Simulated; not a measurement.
# Mo3Ru: from a guess to a relaxed structure

Aim: relax a trial structure of Mo3Ru and see where it ends.

Computed with an electronic-structure code (DFT PBE, scalar-relativistic, plane waves, PAW, unless a step's input says otherwise).

## Step 1: The system as given

Symmetry: Fm-3m, No. 225, cubic system. Conventional cell: a = 6.386 Å, b = 6.386 Å, c = 6.386 Å, α = 90.00°, β = 90.00°, γ = 90.00°. Mo (site symmetry -43m) has 4 Mo at 2.77 Å and 4 Ru at 2.77 Å in its first shell of neighbours. Mo (site symmetry m-3m) is surrounded by 8 Mo at 2.77 Å. Around Ru (site symmetry m-3m) lie 8 Mo at 2.77 Å.

Structure file:

```cif
data_structure
_symmetry_space_group_name_H-M 'Fm-3m'
_symmetry_Int_Tables_number 225
_cell_length_a 6.3858
_cell_length_b 6.3858
_cell_length_c 6.3858
_cell_angle_alpha 90.000
_cell_angle_beta 90.000
_cell_angle_gamma 90.000
_cell_volume 260.40
loop_
_atom_site_label
_atom_site_type_symbol
_atom_site_symmetry_multiplicity
_atom_site_Wyckoff_symbol
_atom_site_fract_x
_atom_site_fract_y
_atom_site_fract_z
_atom_site_occupancy
Mo1 Mo 8 c 0.25000 0.75000 0.75000 1
Mo2 Mo 4 a 0.00000 0.00000 0.00000 1
Ru1 Ru 4 b 0.50000 0.00000 0.00000 1
```

Recipe of the guess: random cell by space group and Wyckoff sites (Fm-3m, No. 225). The dimensions are guesses.

## Step 2: Probe: one point on a coarse mesh

input.yaml

```yaml
crystal:
  lattice:
    - [0.0, 3.19289907, 3.19289907]
    - [3.19289907, 0.0, 3.19289907]
    - [3.19289907, 3.19289907, 0.0]
  atoms:
    - { symbol: Mo, position: [0.25, 0.25, 0.25] }
    - { symbol: Mo, position: [0.75, 0.75, 0.75] }
    - { symbol: Mo, position: [0.0, 0.0, 0.0] }
    - { symbol: Ru, position: [0.5, 0.5, 0.5] }
basis:
  ecutwfc: 420
kpoints:
  mp_grid: { grid: [6, 6, 6] }
hamiltonian:
  xc: pbe
scf:
  occupations: { method: gaussian, width: 0.1 }
  lower_state_search: "off"
output:
  forces: true
  stress: true
  eigenvalues: true
```

On the command line:

```bash
> dft run input.yaml --threads 1 --pin off --max-ram 2560MiB --backend cpu --events-out ev --progress --plain --runs-dir out
```

Log, cut to the lines that bear on the results:

```text
[...]
SCF converged after 6 iterations
Free energy (F): -20745.918671 eV
[...]
E sigma→0 (E₀):  -20745.907611 eV
Entropy (-TS):   -0.022120 eV (-5.530 meV/atom)
Fermi energy:    19.960970 eV
[...]
--- Forces (eV/Å), atoms counted from 1 ---
  atom   1  Mo    -0.00000000     0.00000000     0.00000000
  atom   2  Mo    -0.00000000     0.00000000    -0.00000000
  atom   3  Mo    -0.00000000     0.00000000     0.00000000
  atom   4  Ru     0.00000000    -0.00000000    -0.00000000
[...]
--- Stress (GPa, compression-positive) ---
      -13.089433       0.000000      -0.000000
        0.000000     -13.089433      -0.000000
        0.000000      -0.000000     -13.089433
  P = ⅓ Tr σ = -13.0894 GPa (-130.894 kbar)
--- Band table (eV; the first three rows and the last of 16) ---
[...]
```

It took 4.5 s on 1 thread of Intel Xeon at 2.50GHz (Skylake/Cascade Lake), shared host; peak memory 0.37 GiB.

Read-out: pressure -13.1 GPa, largest force 0.00 eV/Å, gap on this mesh none (metal). A guess like this is first relaxed loosely on the coarse mesh.

## Step 3: Rough relaxation on the coarse mesh

input.yaml, as its differences from that of step 2:

```diff
@@ -23 +23,6 @@
   eigenvalues: true
+relax:
+  adjacent_minimum: "off"
+  f_tol: 0.04
+  max_steps: 70
+  cell: { stress_tol: 0.4 }
```

On the command line:

```bash
> dft run input.yaml --threads 1 --pin off --max-ram 2560MiB --backend cpu --events-out ev --progress --plain --runs-dir out
```

Log:

```text
Warning: RAYON_NUM_THREADS=1 ignored (pool sized by the plan → 1); use --threads N
Engine: dft, x86_64-unknown-linux-gnu
Pseudopotentials: kind: paw
Pseudopotential: Mo, paw, valence charge 14, recommended cutoff 420 eV (normal), Mo.paw
Pseudopotential: Ru, paw, valence charge 16, recommended cutoff 420 eV (normal), Ru.paw
Functional definition: PBE
  parameter kappa = 0.804
  parameter beta = 0.06672455060314922
  exchange = pbe_x(kappa = kappa, mu = beta*pi^2/3)
  correlation = pbe_c(beta = beta)
Crystal: 4 atoms, lattice volume = 65.101 Å³
Basis set: ecut = 420 eV, 1243 PW (Γ), exchange–correlation on 64×64×64 points (8 copies of the dense FFT grid, shifted against one another)
Bands: 35, of which v1, the nominal top of the filled ones, is band 29 counted from 1 (28 counted from 0)
Symmetry: 48 space group operations
Space group: Fm-3m (ITA 225), of the structure as read, at distance tolerance 4.0e-5 Å
k-points: 16 of 216
Non-local potential: Mo, projectors of the file, l = 0: 3, l = 1: 2, l = 2: 2, l = 3: 1
Non-local potential: Ru, projectors of the file, l = 0: 3, l = 1: 2, l = 2: 2, l = 3: 1
PAW form: soft (Blöchl's): semilocal exchange-correlation on the pseudo side does not see the compensation charge
PAW one-centre angular grid: Mo, 590 points (default); XC on 64 Gauss nodes
PAW one-centre angular grid: Ru, 590 points (default); XC on 64 Gauss nodes
Initial density: superposition of atomic densities (neutral atoms: chi_scale 0, normalization atom), corrected by the library's trained network
Initial wavefunctions: pseudopotential atomic-orbital guess
Functional: x = pbe(κ = 0.804, μ = 0.2195149727645171), c = pbe(β = 0.06672455060314922)
SCF iter   1: F=—  HF=-20745.920054 eV  |F-HF|=—  |Δ(HF+E_count)|=         —  Δρ=7.81e-3  dr2=4.49e-2  ethr=1.77e-3  ⟨swp⟩=5.0  Hψ=1801  notcnv=0
preconditioner: auto → Kerker (q_TF=auto, 2.676 Å⁻¹)  [metal: Δε(μ)=0.037 eV  Ē_g=3.929 eV  σ=0.100 eV  W_gap=0.20  n_scr=14 (ndim 8)  ℏωp=23.5 eV  f_vac=0.000  D(μ)=4.13/eV (n_scr^D=50)]
SCF iter   2: F=—  HF=-20745.919349 eV  |F-HF|=—  |Δ(HF+E_count)|=   7.05e-4  Δρ=3.89e-3  dr2=9.31e-3  ethr=7.74e-5  ⟨swp⟩=1.4  Hψ=723  notcnv=0
SCF iter   3: F=—  HF=-20745.918660 eV  |F-HF|=—  |Δ(HF+E_count)|=   6.89e-4  Δρ=5.95e-4  dr2=1.21e-4  ethr=1.60e-5  ⟨swp⟩=2.0  Hψ=678  notcnv=0
SCF iter   4: F=—  HF=-20745.918677 eV  |F-HF|=—  |Δ(HF+E_count)|=   1.70e-5  Δρ=7.99e-5  dr2=2.67e-6  ethr=2.09e-7  ⟨swp⟩=2.3  Hψ=941  notcnv=0
SCF iter   5: F=—  HF=-20745.918671 eV  |F-HF|=—  |Δ(HF+E_count)|=   6.29e-6  Δρ=2.57e-5  dr2=4.77e-7  ethr=4.60e-9  ⟨swp⟩=2.4  Hψ=884  notcnv=0
SCF iter   6: F=-20745.918671 eV  HF=-20745.918671 eV  |F-HF|=4.47e-9  |Δ(HF+E_count)|=   1.55e-8  Δρ=5.80e-6  dr2=1.61e-8  ethr=1.72e-10  ⟨swp⟩=5.6  Hψ=2063  notcnv=0
SCF 1 converged in 6 iterations: F = -20745.918671 eV  dr2 = 1.61e-8
relax step   1: F+E_penalty+E_count = -20745.91867080 eV  Δ(F+E_penalty+E_count) = +0.000e0 eV  max|allowed force component| = 1.619e-17 eV/Å  Δτ_max = 0.0000 Å  P = -13.089 GPa  Ω = 65.101 Å³  (6 SCF iters, dr2 threshold 1.00e-7 eV, accepted)
Crystal: 4 atoms, lattice volume = 56.036 Å³
Basis set: ecut = 420 eV, 1067 PW (Γ), exchange–correlation on 64×64×64 points (8 copies of the dense FFT grid, shifted against one another)
Initial density: handed on by an earlier stage of this run
Initial wavefunctions: those handed on with the density
iter 1 solved again at ethr=5.47e-4 eV; its pass at ethr=3.10e-3 eV (dr2=3.17e-1 eV) is discarded
SCF iter   1: F=—  HF=-20745.631360 eV  |F-HF|=—  |Δ(HF+E_count)|=         —  Δρ=1.86e-2  dr2=3.17e-1  ethr=5.47e-4  ⟨swp⟩=1.0  Hψ=3068  notcnv=0
preconditioner: auto → none  [insulator: Δε(μ)=0.105 eV  Ē_g=4.688 eV  σ=0.100 eV  W_gap=0.54  n_scr=14 (ndim 8)  ℏωp=25.3 eV  f_vac=0.000  D(μ)=4.61/eV (n_scr^D=58)  ε∞_Penn≈30.1]
SCF iter   2: F=—  HF=-20745.608986 eV  |F-HF|=—  |Δ(HF+E_count)|=   2.24e-2  Δρ=5.93e-3  dr2=2.51e-2  ethr=5.47e-4  ⟨swp⟩=2.0  Hψ=652  notcnv=0
SCF iter   3: F=—  HF=-20745.608132 eV  |F-HF|=—  |Δ(HF+E_count)|=   8.54e-4  Δρ=1.27e-3  dr2=8.41e-4  ethr=4.33e-5  ⟨swp⟩=1.2  Hψ=565  notcnv=0
SCF iter   4: F=—  HF=-20745.608189 eV  |F-HF|=—  |Δ(HF+E_count)|=   5.71e-5  Δρ=2.39e-4  dr2=1.25e-5  ethr=1.45e-6  ⟨swp⟩=2.1  Hψ=796  notcnv=0
SCF iter   5: F=—  HF=-20745.608191 eV  |F-HF|=—  |Δ(HF+E_count)|=   1.79e-6  Δρ=5.08e-5  dr2=8.02e-7  ethr=2.16e-8  ⟨swp⟩=2.0  Hψ=1024  notcnv=0
SCF iter   6: F=-20745.608191 eV  HF=-20745.608191 eV  |F-HF|=1.04e-8  |Δ(HF+E_count)|=   5.65e-8  Δρ=8.37e-6  dr2=2.28e-8  ethr=6.90e-10  ⟨swp⟩=5.3  Hψ=2239  notcnv=0
SCF 2 converged in 6 iterations: F = -20745.608191 eV  dr2 = 2.28e-8
relax step   2: F+E_penalty+E_count = -20745.60819081 eV  Δ(F+E_penalty+E_count) = +3.105e-1 eV  max|allowed force component| = 7.864e-17 eV/Å  Δτ_max = 0.0000 Å  P = +29.477 GPa  Ω = 56.036 Å³  energy of the carried Pulay correction = +2.793e-3 eV  (6 SCF iters, dr2 threshold 4.00e-7 eV, rejected (line search))
Crystal: 4 atoms, lattice volume = 62.017 Å³
iter 1 solved again at ethr=4.20e-4 eV; its pass at ethr=3.10e-3 eV (dr2=2.43e-1 eV) is discarded
SCF iter   1: F=—  HF=-20746.086340 eV  |F-HF|=—  |Δ(HF+E_count)|=         —  Δρ=1.46e-2  dr2=2.42e-1  ethr=4.20e-4  ⟨swp⟩=1.2  Hψ=2575  notcnv=0
preconditioner: auto → Kerker (q_TF=auto, 2.698 Å⁻¹)  [metal: Δε(μ)=0.061 eV  Ē_g=4.181 eV  σ=0.100 eV  W_gap=0.33  n_scr=14 (ndim 8)  ℏωp=24.0 eV  f_vac=0.000  D(μ)=4.87/eV (n_scr^D=58)]
SCF iter   2: F=—  HF=-20746.072642 eV  |F-HF|=—  |Δ(HF+E_count)|=   1.37e-2  Δρ=6.51e-3  dr2=4.75e-2  ethr=4.16e-4  ⟨swp⟩=1.0  Hψ=560  notcnv=0
SCF iter   3: F=—  HF=-20746.069838 eV  |F-HF|=—  |Δ(HF+E_count)|=   2.80e-3  Δρ=9.71e-4  dr2=4.34e-4  ethr=8.18e-5  ⟨swp⟩=1.4  Hψ=568  notcnv=0
SCF iter   4: F=—  HF=-20746.069847 eV  |F-HF|=—  |Δ(HF+E_count)|=   8.44e-6  Δρ=1.75e-4  dr2=1.03e-5  ethr=7.48e-7  ⟨swp⟩=2.2  Hψ=937  notcnv=0
SCF iter   5: F=—  HF=-20746.069844 eV  |F-HF|=—  |Δ(HF+E_count)|=   2.38e-6  Δρ=6.04e-5  dr2=3.45e-6  ethr=1.78e-8  ⟨swp⟩=2.0  Hψ=1015  notcnv=0
SCF iter   6: F=—  HF=-20746.069846 eV  |F-HF|=—  |Δ(HF+E_count)|=   1.55e-6  Δρ=1.75e-5  dr2=2.99e-7  ethr=5.94e-9  ⟨swp⟩=1.0  Hψ=560  notcnv=0
SCF iter   7: F=—  HF=-20746.069846 eV  |F-HF|=—  |Δ(HF+E_count)|=   4.94e-9  Δρ=3.84e-6  dr2=1.40e-8  ethr=5.15e-10  ⟨swp⟩=1.2  Hψ=565  notcnv=0
SCF iter   8: F=-20746.069846 eV  HF=-20746.069846 eV  |F-HF|=1.49e-10  |Δ(HF+E_count)|=  1.31e-10  Δρ=5.41e-7  dr2=2.31e-10  ethr=4.41e-12  ⟨swp⟩=4.1  Hψ=1964  notcnv=0
SCF 3 converged in 8 iterations: F = -20746.069846 eV  dr2 = 2.31e-10
relax step   3: F+E_penalty+E_count = -20746.06984593 eV  Δ(F+E_penalty+E_count) = -1.512e-1 eV  max|allowed force component| = 6.939e-17 eV/Å  Δτ_max = 0.0000 Å  P = -2.040 GPa  Ω = 62.017 Å³  energy of the carried Pulay correction = +9.054e-4 eV  (8 SCF iters, accepted)
Crystal: 4 atoms, lattice volume = 61.479 Å³
iter 1 solved again at ethr=2.62e-6 eV; its pass at ethr=3.10e-3 eV (dr2=1.52e-3 eV) is discarded
SCF iter   1: F=—  HF=-20746.073228 eV  |F-HF|=—  |Δ(HF+E_count)|=         —  Δρ=1.17e-3  dr2=1.46e-3  ethr=2.62e-6  ⟨swp⟩=2.0  Hψ=2525  notcnv=0
preconditioner: auto → Kerker (q_TF=auto, 2.702 Å⁻¹)  [metal: Δε(μ)=0.036 eV  Ē_g=4.205 eV  σ=0.100 eV  W_gap=0.20  n_scr=14 (ndim 8)  ℏωp=24.1 eV  f_vac=0.000  D(μ)=4.92/eV (n_scr^D=58)]
SCF iter   2: F=—  HF=-20746.073144 eV  |F-HF|=—  |Δ(HF+E_count)|=   8.42e-5  Δρ=5.16e-4  dr2=2.68e-4  ethr=2.51e-6  ⟨swp⟩=1.0  Hψ=560  notcnv=0
SCF iter   3: F=—  HF=-20746.073128 eV  |F-HF|=—  |Δ(HF+E_count)|=   1.58e-5  Δρ=8.68e-5  dr2=3.42e-6  ethr=4.61e-7  ⟨swp⟩=1.2  Hψ=566  notcnv=0
iter 4 did not close the SCF: its close was put off for the readings that it lacked (scf_convergence_deferred on its scf_iter line)
SCF iter   4: F=-20746.073128 eV  HF=-20746.073128 eV  |F-HF|=3.73e-9  |Δ(HF+E_count)|=   1.16e-7  Δρ=1.03e-5  dr2=3.96e-8  ethr=5.90e-9  ⟨swp⟩=2.1  Hψ=904  notcnv=0
iter 5 did not close the SCF: its close was put off for the readings that it lacked (scf_convergence_deferred on its scf_iter line)
SCF iter   5: F=-20746.073128 eV  HF=-20746.073128 eV  |F-HF|=2.82e-9  |Δ(HF+E_count)|=  2.84e-10  Δρ=2.22e-6  dr2=3.90e-9  ethr=6.82e-11  ⟨swp⟩=2.0  Hψ=1022  notcnv=0
SCF iter   6: F=-20746.073128 eV  HF=-20746.073128 eV  |F-HF|=2.18e-11  |Δ(HF+E_count)|=  1.46e-10  Δρ=4.11e-7  dr2=7.18e-11  ethr=6.72e-12  ⟨swp⟩=1.1  Hψ=1283  notcnv=0
SCF 4 converged in 6 iterations: F = -20746.073128 eV  dr2 = 7.18e-11
relax step   4: F+E_penalty+E_count = -20746.07312764 eV  Δ(F+E_penalty+E_count) = -3.282e-3 eV  max|allowed force component| = 6.476e-17 eV/Å  Δτ_max = 0.0000 Å  P = +0.198 GPa  Ω = 61.479 Å³  energy of the carried Pulay correction = +1.068e-3 eV  (6 SCF iters, dr2 threshold 4.00e-7 eV, accepted)
Basis set: ecut = 420 eV, 1243 PW (Γ), exchange–correlation on 60×60×60 points (8 copies of the dense FFT grid, shifted against one another)
Initial wavefunctions: pseudopotential atomic-orbital guess (no wavefunctions were taken with the density)
iter 1 solved again at ethr=4.26e-8 eV; its pass at ethr=3.10e-3 eV (dr2=2.47e-5 eV) is discarded
SCF iter   1: F=—  HF=-20746.071910 eV  |F-HF|=—  |Δ(HF+E_count)|=         —  Δρ=1.47e-4  dr2=2.01e-6  ethr=4.26e-8  ⟨swp⟩=3.0  Hψ=3547  notcnv=0
preconditioner: auto → Kerker (q_TF=auto, 2.702 Å⁻¹)  [metal: Δε(μ)=0.038 eV  Ē_g=4.205 eV  σ=0.100 eV  W_gap=0.21  n_scr=14 (ndim 8)  ℏωp=24.1 eV  f_vac=0.000  D(μ)=4.92/eV (n_scr^D=58)]
SCF iter   2: F=—  HF=-20746.071911 eV  |F-HF|=—  |Δ(HF+E_count)|=   1.05e-6  Δρ=7.78e-5  dr2=5.30e-7  ethr=3.47e-9  ⟨swp⟩=1.0  Hψ=560  notcnv=0
SCF iter   3: F=—  HF=-20746.071911 eV  |F-HF|=—  |Δ(HF+E_count)|=   2.62e-7  Δρ=4.23e-6  dr2=2.63e-9  ethr=9.14e-10  ⟨swp⟩=2.3  Hψ=977  notcnv=0
iter 4 did not close the SCF: its close was put off for the readings that it lacked (scf_convergence_deferred on its scf_iter line)
SCF iter   4: F=-20746.071911 eV  HF=-20746.071911 eV  |F-HF|=1.09e-11  |Δ(HF+E_count)|=   2.43e-9  Δρ=9.03e-7  dr2=2.37e-10  ethr=4.54e-12  ⟨swp⟩=2.3  Hψ=895  notcnv=0
iter 5 did not close the SCF: its close was put off for the readings that it lacked (scf_convergence_deferred on its scf_iter line)
SCF iter   5: F=-20746.071911 eV  HF=-20746.071911 eV  |F-HF|=3.64e-12  |Δ(HF+E_count)|=  4.00e-11  Δρ=1.30e-7  dr2=7.63e-12  ethr=1.00e-12  ⟨swp⟩=1.0  Hψ=560  notcnv=0
SCF iter   6: F=-20746.071911 eV  HF=-20746.071911 eV  |F-HF|=3.64e-12  |Δ(HF+E_count)|=  3.64e-12  Δρ=1.83e-8  dr2=9.34e-14  ethr=1.00e-12  ⟨swp⟩=1.5  Hψ=1275  notcnv=0
SCF 5 converged in 6 iterations: F = -20746.071911 eV  dr2 = 9.34e-14
relax step   5: F+E_penalty+E_count = -20746.07191088 eV  Δ(F+E_penalty+E_count) = +1.217e-3 eV  max|allowed force component| = 5.435e-17 eV/Å  Δτ_max = 0.0000 Å  P = +0.213 GPa  Ω = 61.479 Å³  stress off target by 2.13e-1 GPa  SCF on the basis re-selected at this cell (its energy is not comparable with the rows above)  (6 SCF iters)
basis re-selected at this cell: Δ(F+E_penalty+E_count) = +1.217e-3 eV, ΔP = +0.014 GPa vs the last step (what re-selecting the basis moved, of the pressure what is left beyond the Pulay correction that the steps carried, after the strain that the cell walked since its last selection, with what the two solves' SCF thresholds leave and, on support functions, any second-order correction that the steps lacked; it is no measure of the basis error at this ecutwfc). The dense FFT grid was sized anew with the basis: this SCF ran on 30×30×30 points, the steps before it on 32×32×32, so part of this shift can come from that change (see relax.cell in the input reference). This SCF's stress stands 2.13e-1 GPa from its target on what of the cell is left free (relax.cell.stress_tol is 4.00e-1 GPa) and its largest allowed force component is 5.44e-17 eV/Å (relax.f_tol is 4.00e-2 eV/Å): within both
SCF converged after 6 iterations
Free energy (F): -20746.071911 eV
Harris-Foulkes:  -20746.071911 eV  (|F-HF|=3.64e-12)
Internal energy: -20746.047313 eV  (E = F + TS)
E sigma→0 (E₀):  -20746.059612 eV
Entropy (-TS):   -0.024598 eV (-6.150 meV/atom)
Fermi energy:    21.387531 eV
--- Per-component energies (eV) ---
  E_band       = -247.280651
  E_kinetic    = 1835.095802
  E_local      = -3725.678794  (includes V_loc(G=0)·N_el)
  E_nonlocal   = 770.950760
  E_hartree    = 1225.548960
  E_xc         = -740.558689
  E_vxc        = -925.631190  (∫ρ·V_xc dr)
  E_paw        = -13064.256446  (= ΣΔE_a)
  E_vpaw       = -653.115070  (= ΣTr[D̂ρ^β])
  E_aug_tail   = -0.000074  (compensation charges beyond the density's cutoff)
  E_ewald      = -7047.148832
  E_smearing   = -0.024598  (= −TS)
  E_closure    = -0.000000  (closes the sum)
  Σ components = -20746.071911   (vs F -20746.071911, Δ=0.00e0)
--- Forces (eV/Å), atoms counted from 1 ---
  atom   1  Mo     0.00000000    -0.00000000    -0.00000000
  atom   2  Mo    -0.00000000     0.00000000     0.00000000
  atom   3  Mo     0.00000000    -0.00000000    -0.00000000
  atom   4  Ru     0.00000000     0.00000000     0.00000000
  max |Σ_I F_I| component: 2.31e-17 eV/Å
--- Stress (GPa, compression-positive) ---
        0.212549       0.000000      -0.000000
       -0.000000       0.212549       0.000000
        0.000000       0.000000       0.212549
  P = ⅓ Tr σ = 0.2125 GPa (2.125 kbar)
--- Band table (eV; the first three rows and the last of 16) ---
  k-point 0: bands = ["-51.7775", "-39.9933", "-39.8576", "-39.5252", "-21.7786", "-21.7786", "-21.7786", "-14.1566", "-14.1566", "-14.1566", "-14.1015", "-14.1015", "-14.1015", "-13.4255", "-13.4255", "-13.4255", "13.8911", "15.6643", "15.6643", "18.0849", "18.0849", "18.0849", "18.4505", "18.4505", "18.4505", "19.6396", "19.6396", "19.6396", "21.6577", "21.6577", "23.4027", "23.4027", "23.7018", "23.7018", "24.6401"]
  k-point 1: bands = ["-51.7774", "-39.9785", "-39.8620", "-39.5366", "-21.7793", "-21.7793", "-21.7780", "-14.2488", "-14.2205", "-14.2205", "-14.0431", "-14.0431", "-13.9654", "-13.4705", "-13.4180", "-13.4180", "14.3345", "15.9692", "15.9692", "17.3939", "17.8552", "17.8552", "18.6385", "18.6385", "18.7700", "19.4763", "19.4763", "20.0808", "21.6410", "21.6410", "22.9905", "23.2692", "23.2692", "23.4767", "23.4767"]
  k-point 2: bands = ["-51.7772", "-39.9426", "-39.8749", "-39.5619", "-21.7806", "-21.7806", "-21.7764", "-14.2844", "-14.2844", "-14.2518", "-13.9911", "-13.9911", "-13.9358", "-13.4987", "-13.4022", "-13.4022", "15.4764", "16.7914", "16.7914", "17.1563", "17.7518", "17.7518", "18.2202", "18.5494", "18.5494", "18.9449", "18.9449", "20.1525", "21.6205", "21.7634", "21.7634", "22.8363", "22.8363", "23.1714", "23.1714"]
  k-point 15: bands = ["-51.7769", "-39.8971", "-39.8854", "-39.5995", "-21.7850", "-21.7818", "-21.7743", "-14.4704", "-14.3443", "-14.1186", "-14.0937", "-13.8493", "-13.8346", "-13.5436", "-13.4028", "-13.3630", "16.0821", "16.1247", "16.9119", "16.9517", "17.8335", "17.9455", "18.3744", "18.8728", "19.0932", "19.1320", "20.3319", "20.7207", "20.9015", "21.0383", "21.9233", "22.0488", "23.1490", "23.1814", "24.0139"]
--- Relaxed structure (4 steps of the walk, 3 accepted, 1 SCFs on fresh bases) ---
  F+E_penalty+E_count = -20746.07191088 eV   max|allowed force component| = 5.435e-17 eV/Å   (the final SCF, on the basis selected at the relaxed cell)
  cell:  # Å, volume = 61.4787 Å³
    - [2.583512851054092e-34, 3.132552318337607, 3.132552318337607]
    - [3.132552318337607, 0.0, 3.132552318337607]
    - [3.132552318337607, 3.132552318337607, -2.5198207006428974e-34]
  atoms:
    - { symbol: Mo, position: [0.24999999999999997, 0.24999999999999997, 0.24999999999999997] }
    - { symbol: Mo, position: [0.7500000000000001, 0.7500000000000001, 0.7500000000000001] }
    - { symbol: Mo, position: [-3.5070974432224666e-36, 5.299264504093679e-36, -1.2544249028737778e-36] }
    - { symbol: Ru, position: [0.49999999999999994, 0.49999999999999994, 0.49999999999999994] }
```

Wall time 24 s (1 thread of Intel Xeon at 2.50GHz (Skylake/Cascade Lake), shared host); peak memory 0.39 GiB.

Step by step:

| step | E - E(step 1) (eV/cell) | largest force component (eV/Å) | pressure (GPa) | volume (Å³) |
| --- | --- | --- | --- | --- |
| 1 | 0.0000 | 0.0000 | -13.09 | 65.10 |
| 2 | 0.3105 | 0.0000 | 29.48 | 56.04 |
| 3 | -0.1512 | 0.0000 | -2.04 | 62.02 |
| 4 | -0.1545 | 0.0000 | 0.20 | 61.48 |
| 5 | -0.1532 | 0.0000 | 0.21 | 61.48 |

Step 1 is the start. Step 5 repeats the geometry before it on a plane-wave basis chosen anew for that cell, so its energy need not be comparable with the rows above. Step 2 was tried and not accepted.

Lengths and angles in the start's conventional setting:

|  | before | after | change |
| --- | --- | --- | --- |
| a (Å) | 6.386 | 6.265 | -1.9 % |
| b (Å) | 6.386 | 6.265 | -1.9 % |
| c (Å) | 6.386 | 6.265 | -1.9 % |
| volume (Å³/atom) | 16.28 | 15.37 | -5.6 % |
| shortest distance (Å) | 2.765 | 2.713 | -1.9 % |
| space group (0.01 Å) | Fm-3m | Fm-3m | same |

The run keeps the 48 symmetry operations of the start, so it could not have lowered the symmetry.

(Continued in part 2 of 2.)
